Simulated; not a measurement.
# PdRuS3: one candidate structure, part 2 of 2

Aim: relax PdRuS3 from this start, cubic perovskite type (Pm-3m, No. 221), and see where it ends.

DFT PBE, scalar-relativistic, plane waves, PAW. The steps go on from the part before.

## 4. Full relaxation

File input.yaml:

```yaml
crystal:
  lattice:
    - [4.5811721488, 0.0, 0.0]
    - [0.0, 4.5811721488, 0.0]
    - [0.0, 0.0, 4.5811721488]
  atoms:
    - { symbol: Ru, position: [0.5, 0.5, 0.5] }
    - { symbol: Pd, position: [0.0, 0.0, 0.0] }
    - { symbol: S, position: [0.0, 0.5, 0.5] }
    - { symbol: S, position: [0.5, 0.0, 0.5] }
    - { symbol: S, position: [0.5, 0.5, 0.0] }
basis:
  ecutwfc: 420
kpoints:
  mp_grid: { grid: [8, 8, 8] }
hamiltonian:
  xc: pbe
scf:
  occupations: { method: gaussian, width: 0.1 }
output:
  forces: true
  stress: true
  eigenvalues: true
  write_density: true
  write_potential: true
  elf: true
  volumetric_format: npy
relax:
  adjacent_minimum: "off"
  f_tol: 0.01
  max_steps: 80
  cell: { stress_tol: 0.05 }
```

On the command line:

```console
$ dft run input.yaml --threads 1 --pin off --max-ram 2560MiB --backend cpu --events-out ev --progress --plain --runs-dir out
```

Log:

```text
Warning: RAYON_NUM_THREADS=1 ignored (pool sized by the plan → 1); use --threads N
Engine: dft, aarch64-unknown-linux-gnu
Pseudopotentials: kind: paw
Pseudopotential: Ru, paw, valence charge 16, recommended cutoff 420 eV (normal), Ru.paw
Pseudopotential: Pd, paw, valence charge 18, recommended cutoff 420 eV (normal), Pd.paw
Pseudopotential: S, paw, valence charge 6, recommended cutoff 420 eV (normal), S.paw
Functional definition: PBE
  parameter kappa = 0.804
  parameter beta = 0.06672455060314922
  exchange = pbe_x(kappa = kappa, mu = beta*pi^2/3)
  correlation = pbe_c(beta = beta)
Crystal: 5 atoms, lattice volume = 96.146 Å³
Basis set: ecut = 420 eV, 1863 PW (Γ), exchange–correlation on 64×64×64 points (8 copies of the dense FFT grid, shifted against one another)
Bands: 32, of which v1, the nominal top of the filled ones, is band 26 counted from 1 (25 counted from 0)
Symmetry: 48 space group operations
Space group: Pm-3m (ITA 221), of the structure as read, at distance tolerance 4.6e-5 Å
k-points: 35 of 512
Non-local potential: Ru, projectors of the file, l = 0: 3, l = 1: 2, l = 2: 2, l = 3: 1
Non-local potential: Pd, projectors of the file, l = 0: 2, l = 1: 2, l = 2: 2, l = 3: 1
Non-local potential: S, projectors of the file, l = 0: 2, l = 1: 2, l = 2: 2
PAW form: soft (Blöchl's): semilocal exchange-correlation on the pseudo side does not see the compensation charge
PAW one-centre angular grid: Ru, 590 points (default); XC on 64 Gauss nodes
PAW one-centre angular grid: Pd, 590 points (default); XC on 64 Gauss nodes
PAW one-centre angular grid: S, 110 points (default); XC on 64 Gauss nodes
Initial density: superposition of atomic densities (neutral atoms: chi_scale 0, normalization atom), corrected by the library's trained network
Initial wavefunctions: pseudopotential atomic-orbital guess
Functional: x = pbe(κ = 0.804, μ = 0.2195149727645171), c = pbe(β = 0.06672455060314922)
SCF iter   1: F=—  HF=-15554.546623 eV  |F-HF|=—  |Δ(HF+E_count)|=         —  Δρ=2.57e-2  dr2=1.61e0  ethr=1.77e-3  ⟨swp⟩=5.6  Hψ=4577  notcnv=0
preconditioner: auto → Kerker (q_TF=auto, 2.463 Å⁻¹)  [metal: Δε(μ)=0.025 eV  Ē_g=6.769 eV  σ=0.100 eV  W_gap=0.14  n_scr=26 (ndim 8)  ℏωp=22.7 eV  f_vac=0.000  D(μ)=10.76/eV (n_scr^D=146)]
SCF iter   2: F=—  HF=-15554.501335 eV  |F-HF|=—  |Δ(HF+E_count)|=   4.53e-2  Δρ=1.28e-2  dr2=4.68e-1  ethr=1.77e-3  ⟨swp⟩=1.0  Hψ=1400  notcnv=0
SCF iter   3: F=—  HF=-15554.477836 eV  |F-HF|=—  |Δ(HF+E_count)|=   2.35e-2  Δρ=3.14e-3  dr2=3.23e-2  ethr=8.99e-4  ⟨swp⟩=1.0  Hψ=1113  notcnv=0
SCF iter   4: F=—  HF=-15554.475348 eV  |F-HF|=—  |Δ(HF+E_count)|=   2.49e-3  Δρ=4.12e-4  dr2=1.70e-4  ethr=6.21e-5  ⟨swp⟩=1.0  Hψ=1113  notcnv=0
SCF iter   5: F=—  HF=-15554.475336 eV  |F-HF|=—  |Δ(HF+E_count)|=   1.22e-5  Δρ=1.69e-4  dr2=3.53e-5  ethr=3.26e-7  ⟨swp⟩=2.0  Hψ=1978  notcnv=0
SCF iter   6: F=—  HF=-15554.475863 eV  |F-HF|=—  |Δ(HF+E_count)|=   5.27e-4  Δρ=5.41e-5  dr2=4.53e-6  ethr=6.78e-8  ⟨swp⟩=1.2  Hψ=1143  notcnv=0
SCF iter   7: F=—  HF=-15554.475864 eV  |F-HF|=—  |Δ(HF+E_count)|=   5.70e-7  Δρ=9.23e-6  dr2=1.31e-7  ethr=8.72e-9  ⟨swp⟩=1.1  Hψ=1139  notcnv=0
SCF iter   8: F=-15554.475864 eV  HF=-15554.475864 eV  |F-HF|=5.62e-9  |Δ(HF+E_count)|=   6.89e-8  Δρ=2.44e-6  dr2=5.36e-9  ethr=1.92e-10  ⟨swp⟩=8.4  Hψ=6784  notcnv=0
SCF 1 converged in 8 iterations: F = -15554.475864 eV  dr2 = 5.36e-9
relax step   1: F+E_penalty+E_count = -15554.47586361 eV  Δ(F+E_penalty+E_count) = +0.000e0 eV  max|allowed force component| = 4.495e-28 eV/Å  Δτ_max = 0.0000 Å  P = +0.545 GPa  Ω = 96.146 Å³  (8 SCF iters, dr2 threshold 1.00e-7 eV, accepted)
Crystal: 5 atoms, lattice volume = 96.631 Å³
Initial density: handed on by an earlier stage of this run
Initial wavefunctions: those handed on with the density
iter 1 solved again at ethr=2.46e-6 eV; its pass at ethr=3.10e-3 eV (dr2=1.28e-3 eV) is discarded
SCF iter   1: F=—  HF=-15554.476310 eV  |F-HF|=—  |Δ(HF+E_count)|=         —  Δρ=8.22e-4  dr2=1.47e-3  ethr=2.46e-6  ⟨swp⟩=2.9  Hψ=5138  notcnv=0
preconditioner: auto → Kerker (q_TF=auto, 2.461 Å⁻¹)  [metal: Δε(μ)=0.006 eV  Ē_g=6.754 eV  σ=0.100 eV  W_gap=0.03  n_scr=26 (ndim 8)  ℏωp=22.7 eV  f_vac=0.000  D(μ)=10.00/eV (n_scr^D=122)]
SCF iter   2: F=—  HF=-15554.476241 eV  |F-HF|=—  |Δ(HF+E_count)|=   6.90e-5  Δρ=3.71e-4  dr2=3.57e-4  ethr=2.46e-6  ⟨swp⟩=1.0  Hψ=1120  notcnv=0
SCF iter   3: F=—  HF=-15554.476726 eV  |F-HF|=—  |Δ(HF+E_count)|=   4.85e-4  Δρ=6.52e-5  dr2=1.42e-5  ethr=6.87e-7  ⟨swp⟩=1.0  Hψ=1120  notcnv=0
iter 4 did not close the SCF: its close was put off for the readings that it lacked (scf_convergence_deferred on its scf_iter line)
SCF iter   4: F=-15554.476724 eV  HF=-15554.476725 eV  |F-HF|=1.03e-7  |Δ(HF+E_count)|=   1.52e-6  Δρ=1.41e-5  dr2=2.42e-7  ethr=2.73e-8  ⟨swp⟩=1.0  Hψ=1120  notcnv=0
iter 5 did not close the SCF: its close was put off for the readings that it lacked (scf_convergence_deferred on its scf_iter line)
SCF iter   5: F=-15554.476725 eV  HF=-15554.476725 eV  |F-HF|=4.60e-9  |Δ(HF+E_count)|=   2.35e-8  Δρ=3.93e-6  dr2=1.41e-8  ethr=4.66e-10  ⟨swp⟩=2.4  Hψ=1770  notcnv=0
SCF iter   6: F=-15554.476725 eV  HF=-15554.476725 eV  |F-HF|=5.71e-10  |Δ(HF+E_count)|=   5.97e-9  Δρ=8.11e-7  dr2=8.24e-10  ethr=2.72e-11  ⟨swp⟩=5.0  Hψ=6312  notcnv=0
SCF 2 converged in 6 iterations: F = -15554.476725 eV  dr2 = 8.24e-10
relax step   2: F+E_penalty+E_count = -15554.47672454 eV  Δ(F+E_penalty+E_count) = -8.609e-4 eV  max|allowed force component| = 1.946e-29 eV/Å  Δτ_max = 0.0000 Å  P = +0.075 GPa  Ω = 96.631 Å³  energy of the carried Pulay correction = -7.365e-5 eV  (6 SCF iters, dr2 threshold 5.00e-7 eV, accepted)
Crystal: 5 atoms, lattice volume = 96.709 Å³
iter 1 solved again at ethr=6.34e-8 eV; its pass at ethr=3.10e-3 eV (dr2=3.30e-5 eV) is discarded
SCF iter   1: F=—  HF=-15554.476225 eV  |F-HF|=—  |Δ(HF+E_count)|=         —  Δρ=1.32e-4  dr2=3.77e-5  ethr=6.34e-8  ⟨swp⟩=2.9  Hψ=5083  notcnv=0
preconditioner: auto → Kerker (q_TF=auto, 2.460 Å⁻¹)  [metal: Δε(μ)=0.004 eV  Ē_g=6.750 eV  σ=0.100 eV  W_gap=0.02  n_scr=26 (ndim 8)  ℏωp=22.7 eV  f_vac=0.000  D(μ)=10.03/eV (n_scr^D=146)]
SCF iter   2: F=—  HF=-15554.476736 eV  |F-HF|=—  |Δ(HF+E_count)|=   5.11e-4  Δρ=6.00e-5  dr2=9.42e-6  ethr=6.34e-8  ⟨swp⟩=1.0  Hψ=1120  notcnv=0
SCF iter   3: F=—  HF=-15554.476731 eV  |F-HF|=—  |Δ(HF+E_count)|=   5.01e-6  Δρ=1.05e-5  dr2=3.59e-7  ethr=1.81e-8  ⟨swp⟩=1.0  Hψ=1120  notcnv=0
iter 4 did not close the SCF: its close was put off for the readings that it lacked (scf_convergence_deferred on its scf_iter line)
SCF iter   4: F=-15554.476731 eV  HF=-15554.476731 eV  |F-HF|=2.75e-9  |Δ(HF+E_count)|=   3.95e-8  Δρ=2.20e-6  dr2=6.53e-9  ethr=6.91e-10  ⟨swp⟩=1.0  Hψ=1120  notcnv=0
iter 5 did not close the SCF: its close was put off for the readings that it lacked (scf_convergence_deferred on its scf_iter line)
SCF iter   5: F=-15554.476731 eV  HF=-15554.476731 eV  |F-HF|=1.31e-10  |Δ(HF+E_count)|=  6.48e-10  Δρ=7.25e-7  dr2=4.52e-10  ethr=1.26e-11  ⟨swp⟩=2.3  Hψ=1824  notcnv=0
SCF iter   6: F=-15554.476731 eV  HF=-15554.476731 eV  |F-HF|=3.64e-12  |Δ(HF+E_count)|=  1.69e-10  Δρ=2.00e-7  dr2=4.87e-11  ethr=1.00e-12  ⟨swp⟩=4.1  Hψ=5880  notcnv=0
SCF 3 converged in 6 iterations: F = -15554.476731 eV  dr2 = 4.87e-11
relax step   3: F+E_penalty+E_count = -15554.47673124 eV  Δ(F+E_penalty+E_count) = -6.708e-6 eV  max|allowed force component| = 1.948e-29 eV/Å  Δτ_max = 0.0000 Å  P = +0.001 GPa  Ω = 96.709 Å³  energy of the carried Pulay correction = -8.550e-5 eV  (6 SCF iters, accepted)
Initial wavefunctions: pseudopotential atomic-orbital guess (no wavefunctions were taken with the density)
iter 1 solved again at ethr=4.62e-7 eV; its pass at ethr=3.10e-3 eV (dr2=2.40e-4 eV) is discarded
SCF iter   1: F=—  HF=-15554.476292 eV  |F-HF|=—  |Δ(HF+E_count)|=         —  Δρ=4.25e-5  dr2=5.18e-8  ethr=4.62e-7  ⟨swp⟩=3.1  Hψ=7306  notcnv=0
eigensolver tolerance schedule: the retry pair's looser diagonalisation over-reported the residual by 4639.19 of it (diagonalisation noise at 2.24 of the residual, at the tolerance the schedule requests for it); recorded, not acted on — ethr = c·dr2/N_el stays at c = 1.0e-1
SCF iter   2: F=—  HF=-15554.476811 eV  |F-HF|=—  |Δ(HF+E_count)|=   5.20e-4  Δρ=2.17e-5  dr2=1.48e-8  ethr=9.96e-11  ⟨swp⟩=3.0  Hψ=2698  notcnv=0
SCF iter   3: F=—  HF=-15554.476816 eV  |F-HF|=—  |Δ(HF+E_count)|=   4.70e-6  Δρ=3.27e-6  dr2=5.03e-10  ethr=2.86e-11  ⟨swp⟩=2.2  Hψ=2036  notcnv=0
iter 4 did not close the SCF: its close was put off for the readings that it lacked (scf_convergence_deferred on its scf_iter line)
SCF iter   4: F=-15554.476816 eV  HF=-15554.476816 eV  |F-HF|=3.97e-10  |Δ(HF+E_count)|=   1.07e-7  Δρ=2.84e-7  dr2=3.00e-11  ethr=1.00e-12  ⟨swp⟩=2.6  Hψ=1680  notcnv=0
iter 5 did not close the SCF: its close was put off for the readings that it lacked (scf_convergence_deferred on its scf_iter line)
SCF iter   5: F=-15554.476816 eV  HF=-15554.476816 eV  |F-HF|=0.00e0  |Δ(HF+E_count)|=  4.15e-10  Δρ=1.03e-7  dr2=5.37e-12  ethr=1.00e-12  ⟨swp⟩=1.0  Hψ=1120  notcnv=0
iter 6 did not close the SCF: its close was put off for the readings that it lacked (scf_convergence_deferred on its scf_iter line)
SCF iter   6: F=-15554.476816 eV  HF=-15554.476816 eV  |F-HF|=3.64e-12  |Δ(HF+E_count)|=  3.64e-12  Δρ=3.88e-8  dr2=7.29e-13  ethr=1.00e-12  ⟨swp⟩=1.0  Hψ=1120  notcnv=0
iter 7 did not close the SCF: its close was put off for the readings that it lacked (scf_convergence_deferred on its scf_iter line)
SCF iter   7: F=-15554.476816 eV  HF=-15554.476816 eV  |F-HF|=1.82e-12  |Δ(HF+E_count)|=  1.82e-12  Δρ=7.07e-9  dr2=4.82e-14  ethr=1.00e-12  ⟨swp⟩=1.0  Hψ=1120  notcnv=0
SCF iter   8: F=-15554.476816 eV  HF=-15554.476816 eV  |F-HF|=0.00e0  |Δ(HF+E_count)|=  3.64e-12  Δρ=2.93e-9  dr2=3.26e-15  ethr=1.00e-12  ⟨swp⟩=3.0  Hψ=3939  notcnv=0
SCF 4 converged in 8 iterations: F = -15554.476816 eV  dr2 = 3.26e-15
relax step   4: F+E_penalty+E_count = -15554.47681623 eV  Δ(F+E_penalty+E_count) = -8.499e-5 eV  max|allowed force component| = 5.075e-30 eV/Å  Δτ_max = 0.0000 Å  P = -0.000 GPa  Ω = 96.709 Å³  stress off target by 4.01e-4 GPa  SCF on the basis re-selected at this cell (its energy is not comparable with the rows above)  (8 SCF iters)
basis re-selected at this cell: Δ(F+E_penalty+E_count) = -8.499e-5 eV, ΔP = -0.001 GPa vs the last step (what re-selecting the basis moved, of the pressure what is left beyond the Pulay correction that the steps carried, after the strain that the cell walked since its last selection, with what the two solves' SCF thresholds leave and, on support functions, any second-order correction that the steps lacked; it is no measure of the basis error at this ecutwfc). This SCF's stress stands 4.01e-4 GPa from its target on what of the cell is left free (relax.cell.stress_tol is 5.00e-2 GPa) and its largest allowed force component is 5.08e-30 eV/Å (relax.f_tol is 1.00e-2 eV/Å): within both
SCF converged after 8 iterations
Free energy (F): -15554.476816 eV
Harris-Foulkes:  -15554.476816 eV  (|F-HF|=0.00e0)
Internal energy: -15554.426664 eV  (E = F + TS)
E sigma→0 (E₀):  -15554.451740 eV
Entropy (-TS):   -0.050152 eV (-10.030 meV/atom)
Fermi energy:    9.545059 eV
--- Per-component energies (eV) ---
  E_band       = -526.143439
  E_kinetic    = 1345.183995
  E_local      = -5211.505130  (includes V_loc(G=0)·N_el)
  E_nonlocal   = 652.240042
  E_hartree    = 1981.093550
  E_xc         = -644.316779
  E_vxc        = -704.750921  (∫ρ·V_xc dr)
  E_paw        = -9014.544223  (= ΣΔE_a)
  E_vpaw       = -569.498547  (= ΣTr[D̂ρ^β])
  E_aug_tail   = 0.000023  (compensation charges beyond the density's cutoff)
  E_ewald      = -4662.578143
  E_smearing   = -0.050152  (= −TS)
  E_closure    = 0.000000  (closes the sum)
  Σ components = -15554.476816   (vs F -15554.476816, Δ=0.00e0)
--- Forces (eV/Å), atoms counted from 1 ---
  atom   1  Ru    -0.00000000    -0.00000000     0.00000000
  atom   2  Pd     0.00000000    -0.00000000     0.00000000
  atom   3  S     -0.00000000    -0.00000000     0.00000000
  atom   4  S      0.00000000     0.00000000     0.00000000
  atom   5  S     -0.00000000    -0.00000000    -0.00000000
  max |Σ_I F_I| component: 1.67e-29 eV/Å
--- Stress (GPa, compression-positive) ---
       -0.000401      -0.000000      -0.000000
       -0.000000      -0.000401      -0.000000
       -0.000000      -0.000000      -0.000401
  P = ⅓ Tr σ = -0.0004 GPa (-0.004 kbar)
--- Band table (eV; the first three rows and the last of 35) ---
  k-point 0: bands = ["-73.4815", "-63.7932", "-39.2560", "-39.2560", "-39.2560", "-33.8405", "-33.8405", "-33.8405", "-4.7368", "-3.0296", "-3.0296", "4.9925", "4.9925", "4.9925", "6.7663", "6.7663", "6.7663", "8.0074", "8.0074", "8.1174", "8.1174", "8.1174", "8.3890", "8.3890", "8.3890", "8.8327", "8.8327", "8.8327", "8.9190", "8.9190", "10.4447", "15.6427"]
  k-point 1: bands = ["-73.4815", "-63.7932", "-39.2560", "-39.2560", "-39.2560", "-33.8410", "-33.8405", "-33.8405", "-4.6692", "-3.0299", "-3.0233", "4.6785", "5.0058", "5.0058", "6.5047", "6.5047", "6.7798", "7.5880", "7.7026", "8.1691", "8.1691", "8.2539", "8.3750", "8.4518", "8.5603", "8.5603", "8.9744", "8.9925", "8.9925", "9.8762", "10.7766", "15.9795"]
  k-point 2: bands = ["-73.4815", "-63.7932", "-39.2561", "-39.2560", "-39.2560", "-33.8423", "-33.8405", "-33.8405", "-4.4925", "-3.0386", "-3.0079", "4.0296", "5.0549", "5.0549", "6.0531", "6.0531", "6.8133", "6.9265", "7.1615", "8.0771", "8.0771", "8.2959", "8.3401", "8.6371", "9.0487", "9.0487", "9.1430", "9.3390", "9.3390", "10.7218", "11.5793", "16.0425"]
  k-point 34: bands = ["-73.4815", "-63.7930", "-39.2561", "-39.2561", "-39.2561", "-33.8439", "-33.8439", "-33.8439", "-2.9160", "-2.9160", "-2.9160", "2.6228", "3.4852", "3.4852", "3.9424", "3.9424", "3.9424", "8.4044", "8.4044", "8.4044", "8.4591", "8.4591", "9.5907", "9.5907", "9.5907", "9.7079", "9.7079", "9.7079", "10.3557", "15.4878", "15.4878", "16.7278"]
--- Relaxed structure (3 steps of the walk, 3 accepted, 1 SCFs on fresh bases) ---
  F+E_penalty+E_count = -15554.47681623 eV   max|allowed force component| = 5.075e-30 eV/Å   (the final SCF, on the basis selected at the relaxed cell)
  cell:  # Å, volume = 96.7089 Å³
    - [4.590099828128531, -7.141990210435999e-34, 2.4074124304840445e-35]
    - [-7.141990210435999e-34, 4.590099828128531, 8.024708101613482e-36]
    - [6.419766481290786e-35, 0.0, 4.590099828128531]
  atoms:
    - { symbol: Ru, position: [0.5, 0.5, 0.5] }
    - { symbol: Pd, position: [5.044813550340367e-35, -2.4523399202988266e-35, 7.006685486549644e-36] }
    - { symbol: S, position: [-8.968557422806078e-35, 0.5, 0.5] }
    - { symbol: S, position: [0.5, 1.0510028229850756e-35, 0.5] }
    - { symbol: S, position: [0.5, 0.5, -1.0510028229844378e-35] }
```

It took 25 s on 1 thread of Arm Neoverse V1, shared host; peak memory 0.41 GiB.

Relaxation path:

| step | energy from step 1 (eV/cell) | largest force component (eV/Å) | pressure (GPa) | volume (Å³) |
| --- | --- | --- | --- | --- |
| 1 | 0.0000 | 0.0000 | 0.54 | 96.15 |
| 2 | -0.0009 | 0.0000 | 0.08 | 96.63 |
| 3 | -0.0009 | 0.0000 | 0.00 | 96.71 |
| 4 | -0.0010 | 0.0000 | 0.00 | 96.71 |

Step 1 is the start. Step 4 repeats the geometry before it on a plane-wave basis chosen anew for that cell, so its energy need not be comparable with the rows above.

|  | before | after | change |
| --- | --- | --- | --- |
| a (Å) | 4.581 | 4.590 | +0.2 % |
| b (Å) | 4.581 | 4.590 | +0.2 % |
| c (Å) | 4.581 | 4.590 | +0.2 % |
| volume (Å³/atom) | 19.23 | 19.34 | +0.6 % |
| shortest distance (Å) | 2.291 | 2.295 | +0.2 % |
| space group (0.01 Å) | Pm-3m | Pm-3m | same |

Forces and stress were held to the start's 48 operations: a distortion of lower symmetry was not tested.

Density in a lattice plane of the grid's cell (edges 4.59 and 4.59 Å, at 0.500 of the third edge), which holds Ru and S.

Ten even steps from '0' (0.03 e/Å³) to '9' (9.92 e/Å³):
```
000000000100000100000000
000000000011111000000000
000000000001110000000000
000000000000000000000000
000000000000000000000000
000000000000000000000000
000000000112221100000000
011000001246664210000011
001100001468986410000110
000100002479997420000100
001100001468986410000110
011000001246664210000011
000000000112221100000000
000000000000000000000000
000000000000000000000000
000000000000000000000000
000000000001110000000000
000000000011111000000000
000000000100000100000000
000000000100000100000000
```
Columns run along the first of these edges and rows up along the second, over one cell in 24 and 20 even steps from the bottom left corner. Atoms in the plane (fractional): Ru at (0.50, 0.50), S at (1.00, 0.50), S at (0.50, 1.00).

ELF in the same plane.

Ten even steps from ' ' (0.01) to '@' (0.84):
```
        ::++##@@@@@@**::..::**@@@@@@##++::      
        ..--**%%@@@@%%##**##%%@@@@%%**--..      
......  ....==**%%@@@@@@@@@@@@@@%%**==....  ....
++==--::....::==++####%%%%%%####++==::....::--==
%%%%##++--::..::----==========----::..::--++##%%
@@@@@@%%**==::::::::::::::::::::::::::==**%%@@@@
@@@@@@@@%%++--::::==++++++++++==::::--++%%@@@@@@
**##@@@@@@##==::==**##########**==::==##@@@@@@##
..::**@@@@##==::==####**++**####==::==##@@@@**::
    ++%%@@##==::==****==--==****==::==##@@%%++  
..::**@@@@##==::==####**++**####==::==##@@@@**::
**##@@@@@@##==::==**##########**==::==##@@@@@@##
@@@@@@@@%%++--::::==++++++++++==::::--++%%@@@@@@
@@@@@@%%**==::::::::::::::::::::::::::==**%%@@@@
%%%%##++--::..::----==========----::..::--++##%%
++==--::....::==++####%%%%%%####++==::....::--==
......  ....==**%%@@@@@@@@@@@@@@%%**==....  ....
        ..--**%%@@@@%%##**##%%@@@@%%**--..      
        ::++##@@@@@@**::..::**@@@@@@##++::      
        ::++%%@@@@%%==..  ..==%%@@@@%%++::      
```
Columns run along the first of these edges and rows up along the second, over one cell in 24 and 20 even steps from the bottom left corner. Atoms in the plane (fractional): Ru at (0.50, 0.50), S at (1.00, 0.50), S at (0.50, 1.00).

Both are smooth fields of the valence electrons: close to the nuclei they are not physical.

Maxima of ELF outside the ion cores: 0.86 in the shell around S, 0.9 Å from S.

## 5. Results

The summary covers parts 1 to 2. Changes of volume or cell count from the first structure of part 1.

Formation energies count from the elements, computed with the same settings in runs not shown here.

```
                          quantity                                                                      value
                              cell  a = 4.590 Å, b = 4.590 Å, c = 4.590 Å, α = 90.00°, β = 90.00°, γ = 90.00°
                       space group                                                            Pm-3m (No. 221)
                            volume                                                              19.34 Å³/atom
                   gap on the mesh                                                               none (metal)
formation energy from the elements                                                             +0.654 eV/atom
```

What this shows: The space group stayed Pm-3m, and from the first guess the volume went from 17.13 to 19.34 Å³/atom. The formation energy of +0.65 eV/atom is positive, so the elements lie lower than this structure; another structure of the compound can lie lower.
